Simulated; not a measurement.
# Rb3YN2: from a guess to a relaxed structure

The task: take a trial cell of Rb3YN2 to zero force and stress.

Method: DFT PBE, scalar-relativistic, plane waves, PAW.

## Step 1: The system as given

The structure is hexagonal, space group P6/mmm (No. 191). The conventional cell has a = 7.041 Å, b = 7.041 Å, c = 3.827 Å, α = 90.00°, β = 90.00°, γ = 120.00°. Rb (site symmetry mmm) has 4 N at 2.79 Å as nearest neighbours. Y (site symmetry 6/mmm) has 2 Y at 3.83 Å and 12 Rb at 4.01 Å and 6 N at 4.07 Å as nearest neighbours. N (site symmetry -6m2) has 6 Rb at 2.79 Å as nearest neighbours.

As a file:

```cif
data_structure
_symmetry_space_group_name_H-M 'P6/mmm'
_symmetry_Int_Tables_number 191
_cell_length_a 7.0412
_cell_length_b 7.0412
_cell_length_c 3.8270
_cell_angle_alpha 90.000
_cell_angle_beta 90.000
_cell_angle_gamma 120.000
_cell_volume 164.32
loop_
_atom_site_label
_atom_site_type_symbol
_atom_site_symmetry_multiplicity
_atom_site_Wyckoff_symbol
_atom_site_fract_x
_atom_site_fract_y
_atom_site_fract_z
_atom_site_occupancy
Rb1 Rb 3 g 0.50000 0.00000 0.50000 1
Y1 Y 1 a 0.00000 0.00000 0.00000 1
N1 N 2 c 0.33333 0.66667 0.00000 1
```

Recipe of the guess: species swapped into a database cell of NdB2Ru3 (P6/mmm, No. 191), with Y on the Nd sites, N on the B sites and Rb on the Ru sites. The dimensions are guesses.

## Step 2: A first look at the guess

File input.yaml:

```yaml
crystal:
  lattice:
    - [7.04119371, 0.0, 0.0]
    - [-3.52059685, 6.09785262, 0.0]
    - [0.0, 0.0, 3.82701206]
  atoms:
    - { symbol: Rb, position: [0.5, 0.0, 0.5] }
    - { symbol: Rb, position: [0.5, 0.5, 0.5] }
    - { symbol: Rb, position: [0.0, 0.5, 0.5] }
    - { symbol: "Y", position: [0.0, 0.0, 0.0] }
    - { symbol: "N", position: [0.33333333, 0.66666667, 0.0] }
    - { symbol: "N", position: [0.66666667, 0.33333333, 0.0] }
basis:
  ecutwfc: 420
kpoints:
  mp_grid: { grid: [3, 3, 4] }
hamiltonian:
  xc: pbe
scf:
  occupations: { method: gaussian, width: 0.1 }
  lower_state_search: "off"
output:
  forces: true
  stress: true
  eigenvalues: true
```

Command:

```bash
$ dft run input.yaml --threads 1 --pin off --max-ram 2048MiB --backend cpu --events-out ev --progress --plain --runs-dir out
```

Log, cut to the lines that bear on the results:

```text
[...]
SCF converged after 8 iterations
Free energy (F): -14410.706285 eV
[...]
E sigma→0 (E₀):  -14410.674387 eV
Entropy (-TS):   -0.063796 eV (-10.633 meV/atom)
Fermi energy:    6.115835 eV
[...]
--- Forces (eV/Å), atoms counted from 1 ---
  atom   1  Rb     0.00000000     0.00000000     0.00000000
  atom   2  Rb     0.00000000     0.00000000     0.00000000
  atom   3  Rb     0.00000000     0.00000000     0.00000000
  atom   4  Y      0.00000000     0.00000000     0.00000000
  atom   5  N     -0.00000000     0.00000000     0.00000000
  atom   6  N      0.00000000    -0.00000000    -0.00000000
[...]
--- Stress (GPa, compression-positive) ---
        0.861863      -0.000000       0.000000
        0.000000       0.861863       0.000000
        0.000000       0.000000       3.843904
  P = ⅓ Tr σ = 1.8559 GPa (18.559 kbar)
--- Band table (eV; the first three rows and the last of 9) ---
[...]
```

Wall time 3.8 s (1 thread of Arm Neoverse V1, shared host); peak memory 0.38 GiB.

Read-out: pressure 1.9 GPa, largest force 0.00 eV/Å, gap on this mesh none (metal). The coarse relaxation is skipped.

## Step 3: Spin check on a coarse mesh

Edit input.yaml of step 2 so:

```diff
@@ -10,4 +10,4 @@
     - { symbol: "Y", position: [0.0, 0.0, 0.0] }
-    - { symbol: "N", position: [0.33333333, 0.66666667, 0.0] }
-    - { symbol: "N", position: [0.66666667, 0.33333333, 0.0] }
+    - { symbol: "N", position: [0.33333333, 0.66666667, 0.0], spin: 1.0 }
+    - { symbol: "N", position: [0.66666667, 0.33333333, 0.0], spin: 1.0 }
 basis:
@@ -25 +25,4 @@
   eigenvalues: true
+  populations: true
+magnetization:
+  spin_polarized: true
```

Command:

```bash
$ dft run input.yaml --threads 1 --pin off --max-ram 2048MiB --backend cpu --events-out ev --progress --plain --runs-dir out
```

Log, cut to the lines that bear on the results:

```text
[...]
SCF converged after 13 iterations
Magnetization: 2.0377 μB (25.0189 up, 22.9811 down)
Absolute magnetization: 3.4631 μB (∫|ρ↑−ρ↓|, with the PAW one-centre terms)
Spin contamination: 0.3768 ħ² per cell (⟨S²⟩ above its minimum at these occupations)
[...]
        0.000000       0.000000       3.834931
  P = ⅓ Tr σ = 2.9776 GPa (29.776 kbar)
--- Band table (eV; the first three rows and the last of 18) ---
[...]
--- Löwdin populations: 6 sites ---
  site symbol       q [e]    m [muB]
     0     Rb      8.2817    -0.0242
     1     Rb      8.2817    -0.0242
     2     Rb      8.2817    -0.0242
     3      Y     10.7313    -0.5891
     4      N      5.9764     1.3779
     5      N      5.9764     1.3779
  spilling = 0.009811 (of n_electrons = 48.000000)
```

Wall time 9.6 s (1 thread of Arm Neoverse V1, shared host); peak memory 0.43 GiB.

Site by site:

```
atom  moment in the atom's sphere (μB)  Löwdin electrons
 Rb1                              0.03              8.28
 Rb2                              0.03              8.28
 Rb3                              0.03              8.28
  Y4                             -0.38             10.73
  N5                              1.22              5.98
  N6                              1.22              5.98
```

The Löwdin counts miss 0.47 of the 48 electrons, which the atomic orbitals do not span, so they are no charges.

The same cell is solved with trial moments on N. The largest site moment that stays is 1.22 μB and the cell's total 2.04 μB. The workflow keeps spin only above 0.25 μB on a site, so spin is kept from here on.

## Step 4: Relaxation on the finer mesh

File input.yaml:

```yaml
crystal:
  lattice:
    - [7.04119371, 0.0, 0.0]
    - [-3.52059685, 6.09785262, 0.0]
    - [0.0, 0.0, 3.82701206]
  atoms:
    - { symbol: Rb, position: [0.5, 0.0, 0.5] }
    - { symbol: Rb, position: [0.5, 0.5, 0.5] }
    - { symbol: Rb, position: [0.0, 0.5, 0.5] }
    - { symbol: "Y", position: [0.0, 0.0, 0.0], spin: -0.41 }
    - { symbol: "N", position: [0.33333333, 0.66666667, 0.0], spin: 1.35 }
    - { symbol: "N", position: [0.66666667, 0.33333333, 0.0], spin: 1.35 }
basis:
  ecutwfc: 420
kpoints:
  mp_grid: { grid: [6, 6, 10] }
hamiltonian:
  xc: pbe
scf:
  occupations: { method: gaussian, width: 0.1 }
output:
  forces: true
  stress: true
  eigenvalues: true
  populations: true
magnetization:
  spin_polarized: true
relax:
  adjacent_minimum: "off"
  f_tol: 0.01
  max_steps: 80
  cell: { stress_tol: 0.05 }
```

Command:

```bash
$ dft run input.yaml --threads 1 --pin off --max-ram 2048MiB --backend cpu --events-out ev --progress --plain --runs-dir out
```

Log:

```text
Warning: RAYON_NUM_THREADS=1 ignored (pool sized by the plan → 1); use --threads N
Engine: dft, aarch64-unknown-linux-gnu
Pseudopotentials: kind: paw
Pseudopotential: Rb, paw, valence charge 9, recommended cutoff 420 eV (normal), Rb.paw
Pseudopotential: Y, paw, valence charge 11, recommended cutoff 420 eV (normal), Y.paw
Pseudopotential: N, paw, valence charge 5, recommended cutoff 420 eV (normal), N.paw
Functional definition: PBE
  parameter kappa = 0.804
  parameter beta = 0.06672455060314922
  exchange = pbe_x(kappa = kappa, mu = beta*pi^2/3)
  correlation = pbe_c(beta = beta)
Crystal: 6 atoms, lattice volume = 164.317 Å³
Basis set: ecut = 420 eV, 3259 PW (Γ), exchange–correlation on 96×96×54 points (8 copies of the dense FFT grid, shifted against one another)
Bands: 32, of which v1, the nominal top of the filled ones, is band 24 counted from 1 (23 counted from 0)
Symmetry: 24 space group operations
Space group: P6/mmm (ITA 191), of the structure as read, at distance tolerance 5.5e-5 Å
Magnetic group: BNS 191.233 (UNI 1463), of the structure as read, at distance tolerance 5.5e-5 Å
k-points: 42 of 360
Non-local potential: Rb, projectors of the file, l = 0: 3, l = 1: 2, l = 2: 2
Non-local potential: Y, projectors of the file, l = 0: 3, l = 1: 2, l = 2: 2, l = 3: 1
Non-local potential: N, projectors of the file, l = 0: 2, l = 1: 2, l = 2: 1
PAW form: soft (Blöchl's): semilocal exchange-correlation on the pseudo side does not see the compensation charge
PAW one-centre angular grid: Rb, 110 points (default); XC on 64 Gauss nodes
PAW one-centre angular grid: Y, 590 points (default); XC on 64 Gauss nodes
PAW one-centre angular grid: N, 110 points (default); XC on 64 Gauss nodes
Initial density: superposition of atomic densities (chi_scale 0.1, normalization cell, long waves kept (reshape's long-wave potential 0.06 eV rms))
Starting moments: Σ|m| = 3.11 μB on 3 of 6 sites
Initial wavefunctions: pseudopotential atomic-orbital guess
Functional: x = pbe(κ = 0.804, μ = 0.2195149727645171), c = pbe(β = 0.06672455060314922)
SCF iter   1: F=—  HF=-14411.850541 eV  |F-HF|=—  |Δ(HF+E_count)|=         —  Δρ=2.63e-2 (↑2.34e-2 ↓2.63e-2)  dr2=5.45e0  dr2_m=7.82e-2  M=2.407 μB ∫|m|=3.720 μB  β_m=0.30  ethr=3.10e-3  ⟨swp⟩=7.6  Hψ=12034  notcnv=0
Mixer restart at iter 1: flushing history
preconditioner: auto → Kerker (q_TF=auto, 2.222 Å⁻¹)  [metal: Δε(μ)=0.005 eV  Ē_g=9.277 eV  σ=0.100 eV  W_gap=0.03  n_scr=32 (ndim 8)  ℏωp=16.9 eV  f_vac=0.000  D(μ)=5.36/eV (n_scr^D=44)]
spin=Collinear: Kerker preconditioning applied to the charge; magnetization (m = ρ↑ − ρ↓) channel mixes plain (no charge-response kernel on spin).
SCF iter   2: F=—  HF=-14410.638078 eV  |F-HF|=—  |Δ(HF+E_count)|=    1.21e0  Δρ=1.39e-2 (↑1.06e-2 ↓1.39e-2)  dr2=1.32e0  dr2_m=5.40e-2  M=2.203 μB ∫|m|=3.659 μB  β_m=0.43  ethr=3.10e-3  ⟨swp⟩=2.5  Hψ=4564  notcnv=0  defer=131
SCF iter   3: F=—  HF=-14410.583818 eV  |F-HF|=—  |Δ(HF+E_count)|=   5.43e-2  Δρ=7.31e-3 (↑5.32e-3 ↓7.31e-3)  dr2=3.37e-1  dr2_m=1.80e-2  M=1.946 μB ∫|m|=3.459 μB  β_m=0.72  ethr=2.75e-3  ⟨swp⟩=2.0  Hψ=3842  notcnv=0  defer=151
SCF iter   4: F=—  HF=-14411.267829 eV  |F-HF|=—  |Δ(HF+E_count)|=   6.84e-1  Δρ=5.58e-3 (↑2.87e-3 ↓5.58e-3)  dr2=3.55e-1  dr2_m=8.60e-3  M=1.865 μB ∫|m|=3.292 μB  β_m=0.86  ethr=7.03e-4  ⟨swp⟩=2.5  Hψ=4831  notcnv=0  defer=165
SCF iter   5: F=—  HF=-14411.289369 eV  |F-HF|=—  |Δ(HF+E_count)|=   2.15e-2  Δρ=3.27e-3 (↑1.84e-3 ↓3.27e-3)  dr2=4.32e-2  dr2_m=6.57e-3  M=1.977 μB ∫|m|=3.503 μB  β_m=0.93  ethr=7.03e-4  ⟨swp⟩=3.0  Hψ=4191  notcnv=0  defer=166
SCF iter   6: F=—  HF=-14411.307553 eV  |F-HF|=—  |Δ(HF+E_count)|=         —  Δρ=4.31e-3 (↑5.07e-4 ↓4.31e-3)  dr2=9.56e-2  dr2_m=7.58e-3  M=1.976 μB ∫|m|=3.716 μB  β_m=0.93  ethr=9.00e-5  ⟨swp⟩=1.2  Hψ=3231  notcnv=0  defer=152
Mixer restart at iter 6: flushing history
SCF iter   7: F=—  HF=-14411.290026 eV  |F-HF|=—  |Δ(HF+E_count)|=   1.75e-2  Δρ=2.32e-3 (↑2.32e-3 ↓1.14e-3)  dr2=2.34e-2  dr2_m=1.05e-3  M=1.918 μB ∫|m|=3.759 μB  β_m=0.92  ethr=9.00e-5  ⟨swp⟩=2.0  Hψ=4567  notcnv=0  defer=157
SCF iter   8: F=—  HF=-14411.300294 eV  |F-HF|=—  |Δ(HF+E_count)|=   1.03e-2  Δρ=1.09e-3 (↑5.09e-4 ↓1.09e-3)  dr2=3.20e-3  dr2_m=7.40e-4  M=1.859 μB ∫|m|=3.701 μB  β_m=0.90  ethr=4.87e-5  ⟨swp⟩=2.0  Hψ=4628  notcnv=0  defer=157
SCF iter   9: F=—  HF=-14411.302164 eV  |F-HF|=—  |Δ(HF+E_count)|=   1.87e-3  Δρ=5.31e-4 (↑1.70e-4 ↓5.31e-4)  dr2=1.54e-3  dr2_m=9.50e-5  M=1.858 μB ∫|m|=3.696 μB  β_m=0.95  ethr=6.67e-6  ⟨swp⟩=1.6  Hψ=2988  notcnv=0  defer=156
SCF iter  10: F=—  HF=-14411.302436 eV  |F-HF|=—  |Δ(HF+E_count)|=   2.72e-4  Δρ=9.75e-5 (↑9.75e-5 ↓8.14e-5)  dr2=1.71e-5  dr2_m=1.02e-5  M=1.859 μB ∫|m|=3.710 μB  β_m=0.97  ethr=3.22e-6  ⟨swp⟩=1.8  Hψ=3073  notcnv=0  defer=155
SCF iter  11: F=—  HF=-14411.302509 eV  |F-HF|=—  |Δ(HF+E_count)|=   7.33e-5  Δρ=8.49e-5 (↑4.89e-5 ↓8.49e-5)  dr2=1.38e-5  dr2_m=5.60e-6  M=1.843 μB ∫|m|=3.734 μB  β_m=0.99  ethr=3.57e-8  ⟨swp⟩=2.1  Hψ=4799  notcnv=0  defer=155
SCF iter  12: F=—  HF=-14411.302546 eV  |F-HF|=—  |Δ(HF+E_count)|=   3.63e-5  Δρ=4.96e-5 (↑4.18e-5 ↓4.96e-5)  dr2=1.54e-6  dr2_m=2.93e-6  M=1.829 μB ∫|m|=3.747 μB  β_m=0.99  ethr=2.88e-8  ⟨swp⟩=2.0  Hψ=4749  notcnv=0  defer=155
SCF iter  13: F=—  HF=-14411.302580 eV  |F-HF|=—  |Δ(HF+E_count)|=   3.41e-5  Δρ=3.30e-5 (↑3.30e-5 ↓2.82e-5)  dr2=4.05e-6  dr2_m=1.12e-6  M=1.810 μB ∫|m|=3.766 μB  β_m=0.99  ethr=3.20e-9  ⟨swp⟩=3.1  Hψ=6353  notcnv=0  defer=155
SCF iter  14: F=—  HF=-14411.302609 eV  |F-HF|=—  |Δ(HF+E_count)|=   2.92e-5  Δρ=1.86e-5 (↑1.86e-5 ↓1.86e-5)  dr2=2.74e-7  dr2_m=4.86e-7  M=1.784 μB ∫|m|=3.794 μB  β_m=1.00  ethr=3.20e-9  ⟨swp⟩=3.4  Hψ=6447  notcnv=0  defer=155
SCF iter  15: F=—  HF=-14411.302628 eV  |F-HF|=—  |Δ(HF+E_count)|=   1.89e-5  Δρ=1.46e-5 (↑1.11e-5 ↓1.46e-5)  dr2=4.47e-7  dr2_m=2.00e-7  M=1.750 μB ∫|m|=3.829 μB  β_m=1.00  ethr=5.72e-10  ⟨swp⟩=3.9  Hψ=7010  notcnv=0  defer=159
SCF iter  16: F=—  HF=-14411.302635 eV  |F-HF|=—  |Δ(HF+E_count)|=   6.44e-6  Δρ=1.10e-5 (↑6.73e-6 ↓1.10e-5)  dr2=4.66e-7  dr2_m=8.12e-8  M=1.724 μB ∫|m|=3.855 μB  β_m=1.00  ethr=5.72e-10  ⟨swp⟩=3.7  Hψ=6888  notcnv=0  defer=159
SCF iter  17: F=—  HF=-14411.302637 eV  |F-HF|=—  |Δ(HF+E_count)|=   2.06e-6  Δρ=3.33e-6 (↑3.33e-6 ↓2.84e-6)  dr2=5.32e-8  dr2_m=9.67e-9  M=1.697 μB ∫|m|=3.883 μB  β_m=1.00  ethr=5.72e-10  ⟨swp⟩=3.8  Hψ=6934  notcnv=0  defer=157
SCF iter  18: F=—  HF=-14411.302637 eV  |F-HF|=—  |Δ(HF+E_count)|=   6.16e-9  Δρ=3.45e-6 (↑1.40e-6 ↓3.45e-6)  dr2=5.82e-8  dr2_m=6.55e-9  M=1.695 μB ∫|m|=3.885 μB  β_m=1.00  ethr=1.11e-10  ⟨swp⟩=8.2  Hψ=12616  notcnv=0
iter 19 did not close the SCF: its close was put off until two iterations running show no level that it waits for move by more than its bar (scf_convergence_deferred on its scf_iter line)
SCF iter  19: F=-14411.302637 eV  HF=-14411.302637 eV  |F-HF|=9.82e-11  |Δ(HF+E_count)|=   4.74e-8  Δρ=4.39e-7 (↑2.75e-7 ↓4.39e-7)  dr2=7.73e-10  dr2_m=1.00e-10  M=1.697 μB ∫|m|=3.882 μB  β_m=1.00  ethr=1.11e-10  ⟨swp⟩=6.1  Hψ=10929  notcnv=0
SCF iter  20: F=-14411.302637 eV  HF=-14411.302637 eV  |F-HF|=3.64e-10  |Δ(HF+E_count)|=   3.85e-9  Δρ=2.85e-7 (↑1.47e-7 ↓2.85e-7)  dr2=5.45e-10  dr2_m=2.50e-11  M=1.698 μB ∫|m|=3.882 μB  ethr=1.61e-12  ⟨swp⟩=1.0  Hψ=9423  notcnv=0
SCF 1 converged in 20 iterations: F = -14411.302637 eV  dr2 = 5.45e-10
relax step   1: F+E_penalty+E_count = -14411.30263661 eV  Δ(F+E_penalty+E_count) = +0.000e0 eV  max|allowed force component| = 2.776e-17 eV/Å  Δτ_max = 0.0000 Å  P = +3.102 GPa  Ω = 164.317 Å³  (20 SCF iters, dr2 threshold 1.00e-7 eV, accepted)
[... from here on, the SCF cycles and remarks between the steps are left out ...]
relax step   2: F+E_penalty+E_count = -14411.46765238 eV  Δ(F+E_penalty+E_count) = -1.650e-1 eV  max|allowed force component| = 3.200e-17 eV/Å  Δτ_max = 0.0000 Å  P = +0.374 GPa  Ω = 180.930 Å³  energy of the carried Pulay correction = -1.045e-2 eV  (9 SCF iters, dr2 threshold 6.00e-7 eV, accepted)
relax step   3: F+E_penalty+E_count = -14411.47869571 eV  Δ(F+E_penalty+E_count) = -1.104e-2 eV  max|allowed force component| = 4.549e-17 eV/Å  Δτ_max = 0.0000 Å  P = +0.138 GPa  Ω = 184.248 Å³  energy of the carried Pulay correction = -1.264e-2 eV  (9 SCF iters, dr2 threshold 6.00e-7 eV, accepted)
relax step   4: F+E_penalty+E_count = -14411.49233332 eV  Δ(F+E_penalty+E_count) = -1.364e-2 eV  max|allowed force component| = 3.325e-17 eV/Å  Δτ_max = 0.0000 Å  P = -0.214 GPa  Ω = 191.627 Å³  energy of the carried Pulay correction = -1.765e-2 eV  (10 SCF iters, dr2 threshold 3.27e-7 eV, accepted)
relax step   5: F+E_penalty+E_count = -14411.49507591 eV  Δ(F+E_penalty+E_count) = -2.743e-3 eV  max|allowed force component| = 2.930e-17 eV/Å  Δτ_max = 0.0000 Å  P = +0.029 GPa  Ω = 189.661 Å³  energy of the carried Pulay correction = -1.657e-2 eV  (8 SCF iters, dr2 threshold 3.09e-7 eV, accepted)
relax step   6: F+E_penalty+E_count = -14411.53240548 eV  Δ(F+E_penalty+E_count) = -3.733e-2 eV  max|allowed force component| = 6.650e-18 eV/Å  Δτ_max = 0.0000 Å  P = +0.282 GPa  Ω = 189.661 Å³  stress off target by 3.42e-1 GPa  SCF on the basis re-selected at this cell (its energy is not comparable with the rows above)  (12 SCF iters)
relax step   7: F+E_penalty+E_count = -14411.53598170 eV  Δ(F+E_penalty+E_count) = -3.576e-3 eV  max|allowed force component| = 4.934e-17 eV/Å  Δτ_max = 0.0000 Å  P = +0.069 GPa  Ω = 193.564 Å³  energy of the carried Pulay correction = -2.733e-3 eV  (9 SCF iters, dr2 threshold 2.93e-7 eV, accepted)
relax step   8: F+E_penalty+E_count = -14411.53538151 eV  Δ(F+E_penalty+E_count) = +6.002e-4 eV  max|allowed force component| = 4.125e-17 eV/Å  Δτ_max = 0.0000 Å  P = +0.002 GPa  Ω = 194.906 Å³  energy of the carried Pulay correction = -3.763e-3 eV  (9 SCF iters, dr2 threshold 1.88e-8 eV, accepted)
relax step   9: F+E_penalty+E_count = -14411.53968949 eV  Δ(F+E_penalty+E_count) = -4.308e-3 eV  max|allowed force component| = 4.009e-17 eV/Å  Δτ_max = 0.0000 Å  P = +0.012 GPa  Ω = 194.906 Å³  stress off target by 2.16e-2 GPa  SCF on the basis re-selected at this cell (its energy is not comparable with the rows above)  (11 SCF iters)
basis re-selected at this cell: Δ(F+E_penalty+E_count) = -4.308e-3 eV, ΔP = +0.010 GPa vs the last step (what re-selecting the basis moved, of the pressure what is left beyond the Pulay correction that the steps carried, after the strain that the cell walked since its last selection, with what the two solves' SCF thresholds leave and, on support functions, any second-order correction that the steps lacked; it is no measure of the basis error at this ecutwfc). This SCF's stress stands 2.16e-2 GPa from its target on what of the cell is left free (relax.cell.stress_tol is 5.00e-2 GPa) and its largest allowed force component is 4.01e-17 eV/Å (relax.f_tol is 1.00e-2 eV/Å): within both
SCF converged after 11 iterations
Magnetization: 1.4275 μB (24.7138 up, 23.2862 down)
Absolute magnetization: 4.8249 μB (∫|ρ↑−ρ↓|, with the PAW one-centre terms)
Spin contamination: 1.3615 ħ² per cell (⟨S²⟩ above its minimum at these occupations)
Per-site moments (μB) at R_I (Å): [(0.011831020904263063, 1.2071121531315923), (0.011831020904263079, 1.2071121531315923), (0.011831020904262952, 1.2071121531315925), (-0.8618963892569367, 1.5794641950769541), (1.4324127265598092, 1.2071121531315923), (1.4324127265598092, 1.2071121531315923)]
Free energy (F): -14411.539689 eV
Harris-Foulkes:  -14411.539689 eV  (|F-HF|=9.09e-12)
Internal energy: -14411.510882 eV  (E = F + TS)
E sigma→0 (E₀):  -14411.525286 eV
Entropy (-TS):   -0.028807 eV (-4.801 meV/atom)
Fermi energy:    5.015233 eV
--- Per-component energies (eV) ---
  E_band       = -407.923354
  E_kinetic    = 1127.898314
  E_local      = -2834.163254  (includes V_loc(G=0)·N_el)
  E_nonlocal   = 664.848450
  E_hartree    = 794.363631
  E_xc         = -679.829784
  E_vxc        = -755.080957  (∫ρ·V_xc dr)
  E_paw        = -10931.904586  (= ΣΔE_a)
  E_vpaw       = -200.153299  (= ΣTr[D̂ρ^β])
  E_aug_tail   = 0.000169  (compensation charges beyond the density's cutoff)
  E_ewald      = -2552.723821
  E_smearing   = -0.028807  (= −TS)
  E_closure    = 0.000000  (closes the sum)
  Σ components = -14411.539689   (vs F -14411.539689, Δ=0.00e0)
--- Forces (eV/Å), atoms counted from 1 ---
  atom   1  Rb    -0.00000000    -0.00000000     0.00000000
  atom   2  Rb     0.00000000    -0.00000000     0.00000000
  atom   3  Rb    -0.00000000    -0.00000000     0.00000000
  atom   4  Y      0.00000000    -0.00000000     0.00000000
  atom   5  N      0.00000000    -0.00000000    -0.00000000
  atom   6  N     -0.00000000     0.00000000     0.00000000
  max |Σ_I F_I| component: 9.25e-18 eV/Å
--- Stress (GPa, compression-positive) ---
        0.021594      -0.000000       0.000000
        0.000000       0.021594       0.000000
        0.000000       0.000000      -0.007967
  P = ⅓ Tr σ = 0.0117 GPa (0.117 kbar)
--- Band table (eV; the first three rows and the last of 84) ---
  k-point 0 ↑: bands = ["-39.1133", "-21.6622", "-21.5865", "-21.5865", "-19.1018", "-19.1018", "-18.7207", "-8.4936", "-7.8387", "-6.1196", "-6.1196", "-5.6955", "-5.5041", "-5.4754", "-5.4754", "-5.3591", "-5.3591", "-5.1902", "2.9165", "3.0258", "3.0526", "3.0526", "3.5395", "3.8805", "3.8805", "5.5140", "6.0487", "6.0487", "7.4096", "7.4096", "7.4143", "7.4143"]
[... 3 lines left out ...]
--- Relaxed structure (7 steps of the walk, 7 accepted, 2 SCFs on fresh bases) ---
  F+E_penalty+E_count = -14411.53968949 eV   max|allowed force component| = 4.009e-17 eV/Å   (the final SCF, on the basis selected at the relaxed cell)
  cell:  # Å, volume = 194.9062 Å³
    - [7.666631911677113, -3.1431687479885e-9, 1.1640749679636573e-17]
    - [-3.833315953116493, 6.6394979985484195, -5.820374835685199e-18]
    - [6.326951262458065e-18, -5.186445180691771e-34, 3.8290041092774647]
  atoms:
    - { symbol: Rb, position: [0.49999999999999994, -1.9534047862393725e-28, 0.5] }
    - { symbol: Rb, position: [0.5, 0.5, 0.5] }
    - { symbol: Rb, position: [-4.126291268998473e-19, 0.49999999999999994, 0.5] }
    - { symbol: Y, position: [-7.622623462264068e-34, -1.710785975783364e-35, 4.682987096101141e-35] }
    - { symbol: N, position: [0.3333333333333332, 0.6666666666666664, -2.387477245536535e-34] }
    - { symbol: N, position: [0.6666666666666665, 0.3333333333333332, 3.851859888774472e-34] }
--- Löwdin populations: 6 sites ---
  site symbol       q [e]    m [muB]
     0     Rb      8.3311    -0.0837
     1     Rb      8.3311    -0.0837
     2     Rb      8.3311    -0.0837
     3      Y     10.7852    -1.3976
     4      N      5.8989     1.5963
     5      N      5.8989     1.5963
  spilling = 0.008827 (of n_electrons = 48.000000)
```

Run time: 5.6 min. Hardware: 1 thread of Arm Neoverse V1, shared host; peak memory 0.71 GiB.

Step by step:

| step | E - E(step 1) (eV/cell) | largest force component (eV/Å) | pressure (GPa) | volume (Å³) |
| --- | --- | --- | --- | --- |
| 1 | 0.0000 | 0.0000 | 3.10 | 164.32 |
| 2 | -0.1650 | 0.0000 | 0.37 | 180.93 |
| 3 | -0.1761 | 0.0000 | 0.14 | 184.25 |
| 4 | -0.1897 | 0.0000 | -0.21 | 191.63 |
| 5 | -0.1924 | 0.0000 | 0.03 | 189.66 |
| 6 | -0.2298 | 0.0000 | 0.28 | 189.66 |
| 7 | -0.2333 | 0.0000 | 0.07 | 193.56 |
| 8 | -0.2327 | 0.0000 | 0.00 | 194.91 |
| 9 | -0.2371 | 0.0000 | 0.01 | 194.91 |

Step 1 is the start. Steps 6, 9 each repeat the geometry before them on a plane-wave basis chosen anew, so the energy can jump there without any move.

|  | before | after | change |
| --- | --- | --- | --- |
| a (Å) | 7.041 | 7.667 | +8.9 % |
| b (Å) | 7.041 | 7.667 | +8.9 % |
| c (Å) | 3.827 | 3.829 | +0.1 % |
| volume (Å³/atom) | 27.39 | 32.48 | +18.6 % |
| shortest distance (Å) | 2.792 | 2.926 | +4.8 % |
| space group (0.01 Å) | P6/mmm | P6/mmm | same |

Forces and stress were held to the start's 24 operations: a distortion of lower symmetry was not tested.

By site:

```
atom  moment in the atom's sphere (μB)  Löwdin electrons
 Rb1                              0.01              8.33
 Rb2                              0.01              8.33
 Rb3                              0.01              8.33
  Y4                             -0.86             10.79
  N5                              1.43              5.90
  N6                              1.43              5.90
```

The Löwdin counts miss 0.42 of the 48 electrons, which the atomic orbitals do not span, so they are no charges.

(Continued in part 2 of 4.)
